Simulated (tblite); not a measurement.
# GFN1-xTB run of Li3N3H6 ((LiNH2)3 ring)

Aim: the electrostatic solvation energy at fixed shape (ddPCM, ε = 78.4) of Li3N3H6 ((LiNH2)3 ring) at GFN1-xTB, from 2 runs. The job is set up through a Python script.

The calculation is run with tblite 0.8.0.

7 further runs of the same task are left out: 7 set aside as unsound or not needed.

## (1) The structure to begin with

Li3N3H6 has 12 atoms, charge 0, and is taken as a singlet. Geometry: a GFN2-xTB relaxation, a rough one for these elements and not checked as a minimum.

Bond lengths: Li1–N2 1.891 Å, N2–Li3 1.891 Å, Li3–N4 1.890 Å, N4–Li5 1.890 Å, Li1–N6 1.890 Å, Li5–N6 1.891 Å, N2–H7 1.019 Å, N2–H8 1.019 Å, N4–H9 1.018 Å, N4–H10 1.019 Å, N6–H11 1.018 Å, N6–H12 1.019 Å. Some angles: Li1–N2–Li3 91.0°, N2–Li1–N6 149.1°, N2–Li3–N4 148.9°, Li3–N4–Li5 91.0°, N4–Li5–N6 149.0°, Li1–N6–Li5 90.9°, Li1–N2–H7 115.9°, Li1–N2–H8 115.9°, Li3–N2–H7 115.9°, Li3–N2–H8 116.1°.

## (2) Energy and gradient at GFN1-xTB

job.py

```python
import json
import numpy as np
from tblite.interface import Calculator

symbols = ["Li", "N", "Li", "N", "Li", "N", "H", "H", "H", "H", "H", "H"]
numbers = np.array([3, 7, 3, 7, 3, 7, 1, 1, 1, 1, 1, 1])
positions = np.array([  # bohr
    [-1.620686, -1.795145, 1.672067],
    [-3.774860, 0.928952, 0.830554],
    [-1.168115, 2.490300, -1.051444],
    [2.194199, 2.432153, -2.252251],
    [2.798231, -0.678109, -0.602823],
    [1.582853, -3.357042, 1.427537],
    [-4.465064, 1.943224, 2.314574],
    [-5.368806, 0.469465, -0.146888],
    [3.313786, 3.905497, -1.724753],
    [2.392393, 2.411952, -4.166997],
    [2.511767, -3.650063, 3.087378],
    [1.604302, -5.101183, 0.613027],
])

xtb = Calculator("GFN1-xTB", numbers, positions, charge=0, uhf=0)
res = xtb.singlepoint()

print(f"total energy: {res.get('energy') * 2625.4996:.8f} kJ/mol")
eps = np.atleast_2d(res.get("orbital-energies")) * 27.211386
occ = np.atleast_2d(res.get("orbital-occupations"))
filled = occ.sum(axis=0) if eps.shape[0] == 1 else occ[0]
homo = np.nonzero(filled > 0.5)[0].max()
print(f"HOMO {eps[0, homo]:.4f} eV")
if homo + 1 < eps.shape[1]:
    print(f"LUMO {eps[0, homo + 1]:.4f} eV, gap {eps[0, homo + 1] - eps[0, homo]:.4f} eV")
mu = res.get("dipole") * 2.541746
print(f"|mu|: {np.linalg.norm(mu):.4f} D, components " + " ".join(f"{c:.4f}" for c in mu))
q = res.get("charges")
g = res.get("gradient")
print("atom     charge      dE/dx        dE/dy        dE/dz   (Eh/bohr)")
for i, s in enumerate(symbols):
    print(f"{s:<2}{i + 1:<3} {q[i]:9.4f} {g[i, 0]:12.7f} {g[i, 1]:12.7f} {g[i, 2]:12.7f}")
print(f"gradient norm {np.linalg.norm(g):.6f} Eh/bohr")
out = {k: np.asarray(res.get(k)).tolist() for k in ("energy", "gradient", "charges", "dipole", "orbital-energies", "orbital-occupations")}
out.update(symbols=symbols, positions=(positions * 0.529177210903).tolist())
json.dump(out, open("results.json", "w"))
```

Command:

```sh
python job.py
```

What it wrote:

```text
------------------------------------------------------------
  cycle        total energy    energy error   density error
------------------------------------------------------------
      1     -13.73976397562  -1.3859086E+01   7.2920364E-01
      2     -13.92116466637  -1.8140069E-01   3.4023871E-01
      3     -13.93207068413  -1.0906018E-02   1.0200153E-01
      4     -13.93209751199  -2.6827861E-05   6.6220769E-02
      5     -13.93746722996  -5.3697180E-03   1.0554684E-02
      6     -13.93761172593  -1.4449597E-04   3.3948508E-03
      7     -13.93762832653  -1.6600599E-05   4.3120310E-05
      8     -13.93762832452   2.0099833E-09   3.8588763E-05
      9     -13.93762832703  -2.5104221E-09   4.8983615E-07
------------------------------------------------------------

 total:                                   0.005 sec
total energy: -36593.23759757 kJ/mol
HOMO -9.1166 eV
LUMO -6.8402 eV, gap 2.2763 eV
|mu|: 0.0345 D, components -0.0065 -0.0159 -0.0299
atom     charge      dE/dx        dE/dy        dE/dz   (Eh/bohr)
Li1      0.3568   -0.0035091   -0.0039137    0.0036343
N 2     -0.7121    0.0044334   -0.0010545   -0.0009770
Li3      0.3568   -0.0024347    0.0054421   -0.0023529
N 4     -0.7123   -0.0023753   -0.0025761    0.0025713
Li5      0.3568    0.0060959   -0.0014065   -0.0013385
N 6     -0.7123   -0.0016971    0.0036157   -0.0014315
H 7      0.1776   -0.0014855    0.0021170    0.0031465
H 8      0.1776   -0.0033856   -0.0009810   -0.0020527
H 9      0.1778    0.0021264    0.0028059    0.0010457
H 10     0.1777    0.0004017   -0.0000338   -0.0038323
H 11     0.1777    0.0018260   -0.0004838    0.0032981
H 12     0.1777    0.0000041   -0.0035313   -0.0017109
gradient norm 0.016519 Eh/bohr
```

Run time: 0.16 s. Hardware: 1 thread of Arm Neoverse V1, shared host.

## (3) A single-point energy at GFN1-xTB (ddPCM ε = 78.4)

start.xyz

```xyz
12
start geometry
Li    -0.857630    -0.949950     0.884820
N     -1.997570     0.491580     0.439510
Li    -0.618140     1.317810    -0.556400
N      1.161120     1.287040    -1.191840
Li     1.480760    -0.358840    -0.319000
N      0.837610    -1.776470     0.755420
H     -2.362810     1.028310     1.224820
H     -2.841050     0.248430    -0.077730
H      1.753580     2.066700    -0.912700
H      1.266000     1.276350    -2.205080
H      1.329170    -1.931530     1.633770
H      0.848960    -2.699430     0.324400
```

run.py

```python
import json
import numpy as np
from tblite.interface import Calculator
from tblite.interface import symbols_to_numbers

symbols = list(map(str, np.loadtxt("start.xyz", skiprows=2, usecols=0, dtype=str, ndmin=1)))
numbers = np.array(symbols_to_numbers(symbols))
positions = np.loadtxt("start.xyz", skiprows=2, usecols=(1, 2, 3), ndmin=2) / 0.529177210903

calc = Calculator("GFN1-xTB", numbers, positions, charge=0, uhf=0)
calc.add("ddX-solvation", 78.4, "pcm")
res = calc.singlepoint()

print(f"Energy: {res.get('energy') * 27.211386:.8f} eV")
eps = np.atleast_2d(res.get("orbital-energies")) * 27.211386
occ = np.atleast_2d(res.get("orbital-occupations"))
filled = occ.sum(axis=0) if eps.shape[0] == 1 else occ[0]
homo = np.nonzero(filled > 0.5)[0].max()
print(f"HOMO {eps[0, homo]:.4f} eV")
if homo + 1 < eps.shape[1]:
    print(f"LUMO {eps[0, homo + 1]:.4f} eV, gap {eps[0, homo + 1] - eps[0, homo]:.4f} eV")
mu = res.get("dipole") * 2.541746
print(f"|mu|: {np.linalg.norm(mu):.4f} D, components " + " ".join(f"{c:.4f}" for c in mu))
q = res.get("charges")
print("Charges:", " ".join(f"{s}{i + 1}={c:+.4f}" for i, (s, c) in enumerate(zip(symbols, q))))
out = {k: np.asarray(res.get(k)).tolist() for k in ("energy", "gradient", "charges", "dipole", "orbital-energies", "orbital-occupations")}
out.update(symbols=symbols, positions=(positions * 0.529177210903).tolist())
json.dump(out, open("results.json", "w"))
```

Command:

```sh
python run.py
```

What it wrote:

```text
------------------------------------------------------------
  cycle        total energy    energy error   density error
------------------------------------------------------------
      1     -13.75476215283  -1.3874085E+01   7.2920363E-01
      2     -13.92359581762  -1.6883366E-01   3.4317186E-01
      3     -13.93686898838  -1.3273171E-02   9.8461545E-02
      4     -13.93796665413  -1.0976657E-03   5.7256877E-02
      5     -13.94132639397  -3.3597398E-03   2.3413845E-03
      6     -13.94133031791  -3.9239382E-06   1.2591698E-03
      7     -13.94133191885  -1.6009458E-06   9.2370826E-05
      8     -13.94133192649  -7.6434574E-09   3.9577118E-05
      9     -13.94133192821  -1.7122659E-09   2.0047341E-07
------------------------------------------------------------

 total:                                   0.505 sec
Energy: -379.36296445 eV
HOMO -9.0771 eV
LUMO -6.7151 eV, gap 2.3620 eV
|mu|: 0.0337 D, components -0.0061 -0.0143 -0.0299
Charges: Li1=+0.3790 N2=-0.7231 Li3=+0.3789 N4=-0.7232 Li5=+0.3789 N6=-0.7234 H7=+0.1721 H8=+0.1720 H9=+0.1722 H10=+0.1724 H11=+0.1721 H12=+0.1723
```

Run time: 0.68 s. Hardware: 1 thread of Arm Neoverse V1, shared host.

## (4) Results

Level: GFN1-xTB.

```
                                        quantity         value
                         gas phase: total energy  -13.93763 Eh
                        gas phase: dipole moment        0.03 D
                          gas phase: HOMO energy      -9.12 eV
                          gas phase: LUMO energy      -6.84 eV
                        gas phase: HOMO–LUMO gap       2.28 eV
             gas phase: largest force on an atom    0.330 eV/Å
                   ddPCM, ε = 78.4: total energy  -13.94133 Eh
                  ddPCM, ε = 78.4: dipole moment        0.03 D
                    ddPCM, ε = 78.4: HOMO energy      -9.08 eV
                    ddPCM, ε = 78.4: LUMO energy      -6.72 eV
                  ddPCM, ε = 78.4: HOMO–LUMO gap       2.36 eV
       ddPCM, ε = 78.4: largest force on an atom    0.318 eV/Å
energy change from gas to solvent at fixed shape     -0.101 eV
```

**Reading.** The solvent model (ddPCM, ε = 78.4) lowers the energy by 0.10 eV (−9.7 kJ/mol) at the same shape. It holds the electrostatic part alone, without cavity or dispersion terms. The largest force (ddPCM, ε = 78.4) is 0.32 eV/Å: the shape isn't a stationary point for this species at this level. The largest force (gas phase) is 0.33 eV/Å: the shape isn't a stationary point for this species at this level. Mulliken charges (gas phase) run from -0.71 on N4 to +0.36 on Li5.
